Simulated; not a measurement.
# Ni: a trial structure relaxed, part 2 of 2

Where does Ni go from the start given, Hg type (P6/mmm, No. 191)?

DFT PBE, scalar-relativistic, plane waves, PAW. The steps go on from the part before.

## (4) Full relaxation

input.yaml reads:

```yaml
crystal:
  lattice:
    - [3.9869950328, 0.0, 0.0]
    - [-1.9934975164, 3.4528389831, 0.0]
    - [0.0, 0.0, 2.4235779891]
  atoms:
    - { symbol: Ni, position: [0.3333333333, 0.6666666667, 0.5], spin: 0.77 }
    - { symbol: Ni, position: [0.0, 0.0, 0.0], spin: 0.77 }
    - { symbol: Ni, position: [0.6666666667, 0.3333333333, 0.5], spin: 0.77 }
basis:
  ecutwfc: 420
kpoints:
  mp_grid: { grid: [15, 15, 18] }
hamiltonian:
  xc: pbe
scf:
  occupations: { method: gaussian, width: 0.1 }
output:
  forces: true
  stress: true
  eigenvalues: true
  populations: true
magnetization:
  spin_polarized: true
relax:
  adjacent_minimum: "off"
  f_tol: 0.01
  max_steps: 80
  cell: { stress_tol: 0.05 }
```

The log of the run (excerpt; [...] marks lines left out):

```text
Warning: RAYON_NUM_THREADS=1 ignored (pool sized by the plan → 1); use --threads N
[...]
Pseudopotentials: kind: paw
Pseudopotential: Ni, paw, valence charge 18, recommended cutoff 420 eV (normal), Ni.paw
Functional definition: PBE
[...]
Crystal: 3 atoms, lattice volume = 33.364 Å³
Basis set: ecut = 420 eV, 657 PW (Γ), exchange–correlation on 54×54×36 points (8 copies of the dense FFT grid, shifted against one another)
Bands: 34, of which v1, the nominal top of the filled ones, is band 27 counted from 1 (26 counted from 0)
Symmetry: 24 space group operations
Space group: P6/mmm (ITA 191), of the structure as read, at distance tolerance 3.2e-5 Å
Magnetic group: BNS 191.233 (UNI 1463), of the structure as read, at distance tolerance 3.2e-5 Å
k-points: 270 of 4050
[...]
Starting moments: Σ|m| = 2.31 μB on 3 of 3 sites
[...]
       -0.013669      -0.000000       0.000000
        0.000000      -0.013669       0.000000
        0.000000       0.000000       0.001617
  P = ⅓ Tr σ = -0.0086 GPa (-0.086 kbar)
--- Band table (eV; the first three rows and the last of 540) ---
[...]
--- Relaxed structure (3 steps of the walk, 3 accepted, 1 SCFs on fresh bases) ---
  F+E_penalty+E_count = -17518.79877640 eV   max|allowed force component| = 9.637e-18 eV/Å   (the final SCF, on the basis selected at the relaxed cell)
  cell:  # Å, volume = 33.3334 Å³
    - [3.9897924300598264, 0.0, 0.0]
    - [-1.9948962150299132, 3.455261600258658, 0.0]
    - [0.0, 0.0, 2.417953597571301]
  atoms:
    - { symbol: Ni, position: [0.33333333333333337, 0.6666666666666667, 0.5] }
    - { symbol: Ni, position: [6.038162602918458e-36, 0.0, 0.0] }
    - { symbol: Ni, position: [0.6666666666666666, 0.33333333333333337, 0.5] }
--- Löwdin populations: 3 sites ---
  site symbol       q [e]    m [muB]
     0     Ni     17.7667     0.6797
     1     Ni     17.8155     0.6241
     2     Ni     17.7667     0.6797
  spilling = 0.012057 (of n_electrons = 54.000000)
```

Wall time 83 s (1 thread of an x86-64 CPU, shared host); peak memory 0.76 GiB.

Relaxation path:

```csv
step,energy from step 1 (eV/cell),largest force component (eV/Å),pressure (GPa),volume (Å³)
1,0.0000,0.0000,-0.17,33.36
2,-0.0001,0.0000,-0.08,33.35
3,-0.0002,0.0000,-0.01,33.33
4,-0.0002,0.0000,-0.01,33.33
```

Step 1 is the start. Step 4 repeats the geometry before it on a plane-wave basis chosen anew for that cell, so its energy need not be comparable with the rows above.

|  | before | after | change |
| --- | --- | --- | --- |
| a (Å) | 3.987 | 3.990 | +0.1 % |
| b (Å) | 3.987 | 3.990 | +0.1 % |
| c (Å) | 2.424 | 2.418 | -0.2 % |
| volume (Å³/atom) | 11.12 | 11.11 | -0.1 % |
| shortest distance (Å) | 2.302 | 2.304 | +0.1 % |
| space group (0.01 Å) | P6/mmm | P6/mmm | same |

Forces and stress were held to the start's 24 operations: a distortion of lower symmetry was not tested.

Per atom:

```
atom  moment in the atom's sphere (μB)  Löwdin electrons
 Ni1                              0.69             17.77
 Ni2                              0.63             17.82
 Ni3                              0.69             17.77
```

The Löwdin counts miss 0.65 of the 54 electrons, which the atomic orbitals do not span, so they are no charges.

## (5) Results

The summary covers parts 1 to 2. Changes of volume or cell count from the first structure of part 1.

```
       quantity                                                                       value
           cell  a = 3.990 Å, b = 3.990 Å, c = 2.418 Å, α = 90.00°, β = 90.00°, γ = 120.00°
    space group                                                            P6/mmm (No. 191)
         volume                                                               11.11 Å³/atom
gap on the mesh                                                                none (metal)
 largest moment                                                                     0.69 μB
```

In words: The space group stayed P6/mmm, and from the first guess the volume went from 10.17 to 11.11 Å³/atom.
